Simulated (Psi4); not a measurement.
**HF/6-311G(d,p) run of C2H7NSi (SMILES C=C[SiH2]N)**

What is the energy change on altering one bond length of C2H7NSi at HF/6-311G**? 

The calculation is run with Psi4 1.11.

**1. The structure to begin with**

C2H7NSi: 11 atoms, total charge 0, spin state singlet. SMILES: `C=C[SiH2]N`. The shape is that of a PBE0-D4/def2-TZVP optimisation. This is one conformer, not always the lowest.

Bond lengths: C1–C2 1.330 Å, C2–Si3 1.865 Å, Si3–N4 1.715 Å, C1–H5 1.087 Å, C1–H6 1.087 Å, C2–H7 1.091 Å, Si3–H8 1.488 Å, Si3–H9 1.488 Å, N4–H10 1.006 Å, N4–H11 1.006 Å. Some angles: C1–C2–Si3 123.1°, C2–Si3–N4 114.9°, C1–C2–H7 118.1°, Si3–C2–H7 118.8°, C2–C1–H5 122.6°, C2–C1–H6 121.2°, C2–Si3–H8 108.4°, C2–Si3–H9 108.4°, N4–Si3–H8 107.9°, N4–Si3–H9 108.0°.

**2. The energy at HF/6-311G(d,p)**

input.in reads:

```
memory 1600 MB

molecule geom {
  0 1
  C     -0.676100     1.337000    -0.945000
  C      0.089300     1.208600     0.135100
  Si     0.596500    -0.444500     0.832600
  N      0.002900    -1.803700    -0.028600
  H     -0.967100     2.304600    -1.344700
  H     -1.046800     0.465600    -1.479100
  H      0.433000     2.116700     0.631600
  H      0.099500    -0.536600     2.232600
  H      2.083200    -0.516700     0.836000
  H      0.404900    -2.086000    -0.906300
  H     -0.953800    -2.102100     0.056300
  symmetry c1
}

set basis 6-311G**
set puream true
set scf_type pk

e, wfn = energy("scf", return_wfn=True)
```

Run with:

```sh
$ psi4 input.in input.out -n 1
```

input.out:

```text
[...]
  Running in c1 symmetry.
[...]
  Nuclear repulsion =  159.293227869650366
[...]
  Multiplicity = 1
[...]
  Nalpha       = 20
  Nbeta        = 20
[...]
    Number of basis functions: 122
[...]
   @RHF iter   1:  -423.08536799625062   -7.92223e-01   4.43255e-03 ADIIS/DIIS
[...]
   @RHF iter   8:  -423.23981701669271   -3.49154e-08   6.67196e-07 DIIS
[...]
    Orbital Energies [Eh]
    ---------------------
    Doubly Occupied:
       1A    -68.774826     2A    -15.528073     3A    -11.234136
       4A    -11.212139     5A     -6.119567     6A     -4.227313
       7A     -4.226883     8A     -4.226352     9A     -1.133623
      10A     -1.031352    11A     -0.790859    12A     -0.700893
      13A     -0.657930    14A     -0.624770    15A     -0.576514
      16A     -0.524331    17A     -0.474614    18A     -0.463561
      19A     -0.395157    20A     -0.372529
[...]
  @RHF Final Energy:  -423.23981701669271
   => Energetics <=
    Nuclear Repulsion Energy =            159.2932278696503658
    One-Electron Energy =                -898.4753782077689266
    Two-Electron Energy =                 315.9423333214259060
    Total Energy =                       -423.2398170166927116
[...]
 Multipole Moments:
 ------------------------------------------------------------------------------------
     Multipole            Electronic (a.u.)      Nuclear  (a.u.)        Total (a.u.)
 ------------------------------------------------------------------------------------
 L = 1.  Multiply by 2.5417464519 to convert [e a0] to [Debye]
 Dipole X            :          0.4635450           -0.8151362           -0.3515913
 Dipole Y            :         -0.3452287            0.3393272           -0.0059015
 Dipole Z            :          0.6489839           -1.1465533           -0.4975695
 Magnitude           :                                                    0.6092837
[...]
```

It took 4.8 s on 1 thread of Intel Xeon 6975P-C (Granite Rapids), shared host; peak memory 0.61 GiB.

**3. The distorted shape**

input.dat reads:

```
memory 1600 MB

molecule {
  C     -0.484756     1.396681    -0.961980
  C      0.280644     1.268281     0.118120
  Si     0.787844    -0.384819     0.815620
  N      0.194244    -1.744019    -0.045580
  H     -0.775756     2.364281    -1.361680
  H     -0.855456     0.525281    -1.496080
  H      0.624344     2.176381     0.614620
  H      0.290844    -0.476919     2.215620
  H      2.274544    -0.457019     0.819020
  H      0.596244    -2.026319    -0.923280
  H     -0.953800    -2.102100     0.056300
  symmetry c1
}

set {
  basis 6-311G**
  puream true
  scf_type pk
}

energy("scf")
print_variables()
```

Run with:

```sh
$ psi4 -n 1 input.dat output.dat
```

output.dat:

```text
[...]
  Running in c1 symmetry.
[...]
  Nuclear repulsion =  158.382919191674944
[...]
  Multiplicity = 1
[...]
  Nalpha       = 20
  Nbeta        = 20
[...]
    Number of basis functions: 122
[...]
   @RHF iter   1:  -423.05261988908501   -8.79072e-01   4.39557e-03 ADIIS/DIIS
[...]
   @RHF iter   9:  -423.21185724916558   -1.77997e-08   3.00524e-07 DIIS
[...]
    Orbital Energies [Eh]
    ---------------------
    Doubly Occupied:
       1A    -68.775051     2A    -15.545490     3A    -11.233471
       4A    -11.211487     5A     -6.119658     6A     -4.227412
       7A     -4.226954     8A     -4.226436     9A     -1.107728
      10A     -1.030149    11A     -0.789529    12A     -0.696720
      13A     -0.625805    14A     -0.616116    15A     -0.570476
      16A     -0.519479    17A     -0.471860    18A     -0.462446
      19A     -0.393139    20A     -0.371959
[...]
  @RHF Final Energy:  -423.21185724916558
   => Energetics <=
    Nuclear Repulsion Energy =            158.3829191916749437
    One-Electron Energy =                -896.7468075364092783
    Two-Electron Energy =                 315.1520310955687023
    Total Energy =                       -423.2118572491655755
[...]
 Multipole Moments:
 ------------------------------------------------------------------------------------
     Multipole            Electronic (a.u.)      Nuclear  (a.u.)        Total (a.u.)
 ------------------------------------------------------------------------------------
 L = 1.  Multiply by 2.5417464519 to convert [e a0] to [Debye]
 Dipole X            :          0.5917147           -0.9771384           -0.3854238
 Dipole Y            :         -0.3082945            0.2887981           -0.0194964
 Dipole Z            :          0.6372532           -1.1321771           -0.4949240
 Magnitude           :                                                    0.6275996
[...]
```

Run time: 4.8 s. Hardware: 1 thread of Intel Xeon 6975P-C (Granite Rapids), shared host; peak memory 0.61 GiB.

**4. Results**

Level: HF/6-311G**.

| quantity | value |
| --- | --- |
| first shape: total energy | -423.23982 Eh |
| first shape: dipole moment | 1.55 D |
| first shape: HOMO energy | -10.14 eV |
| first shape: LUMO energy | 3.69 eV |
| first shape: HOMO–LUMO gap | 13.83 eV |
| distorted shape: total energy | -423.21186 Eh |
| distorted shape: dipole moment | 1.60 D |
| distorted shape: HOMO energy | -10.12 eV |
| distorted shape: LUMO energy | 3.43 eV |
| distorted shape: HOMO–LUMO gap | 13.55 eV |
| energy change with the N4–H11 bond stretched from 1.006 to 1.207 Å | 0.761 eV |

In words: With the N4–H11 bond stretched from 1.006 to 1.207 Å the energy rises by 0.76 eV (73.4 kJ/mol). The first shape isn't relaxed at this level, so the change isn't measured from a minimum.
